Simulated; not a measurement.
# ThBr2 (fluorite): a single-point run

Aim: a sound single-point run of ThBr2 (fluorite). The structure is shown as the input types it.

Computed with an electronic-structure code (DFT PBEsol, scalar-relativistic, plane waves, PAW, unless a step's input says otherwise).

4 further runs of the same task are left out: 2 that didn't finish, 2 set aside as unsound or not needed.

## Step 1: Starting point

Symmetry: Fm-3m, No. 225, cubic system. Conventional cell: a = 6.993 Å, b = 6.993 Å, c = 6.993 Å, α = 90.00°, β = 90.00°, γ = 90.00°. Around Th (site symmetry m-3m) lie 8 Br at 3.03 Å. Around Br (site symmetry -43m) lie 4 Th at 3.03 Å.

The input asks for a charge of -4 e on the cell.

Coordinates:

```
Th Br
1.0
     0.00000    3.49635    3.49635
     3.49635    0.00000    3.49635
     3.49635    3.49635    0.00000
Th Br
1 2
Direct
  0.00000 0.00000 0.00000
  0.25000 0.25000 0.25000
  0.75000 0.75000 0.75000
```

## Step 2: The calculation

input.yaml

```yaml
crystal:
  lattice:
    - [0.0, 3.4963524985, 3.4963524985]
    - [3.4963524985, 0.0, 3.4963524985]
    - [3.4963524985, 3.4963524985, 0.0]
  atoms:
    - { symbol: Th, position: [0.0, 0.0, 0.0] }
    - { symbol: Br, position: [0.25, 0.25, 0.25] }
    - { symbol: Br, position: [0.75, 0.75, 0.75] }
basis:
  ecutwfc: 420
  ecutrho_ratio: 4
kpoints:
  mp_grid: { grid: [8, 8, 8] }
hamiltonian:
  xc: pbesol
scf:
  occupations: { method: gaussian, width: 0.05 }
  max_iter: 60
output:
  forces: true
  stress: true
total_charge: -4
```

Command:

```bash
dft run input.yaml --threads 4 --pin off --max-ram 4096MiB --backend cpu --events-out ev --progress --plain --runs-dir out
```

Q: Will this input give a usable result? If not, why, and what should change?

The run converged and reported no error. That alone doesn't make the input a sound one.

In the input, total_charge is -4. With this charge the calculation describes a differently charged system.

To check: delete total_charge (the default then holds).

Timing: of two timed runs behind this (inputs of 3 atoms), the shorter took 0.87 s of wall time and the longer 1.5 s, on 4 threads (processor not recorded). For example: PBEsol single point, 0.87 s. The program was a development build.
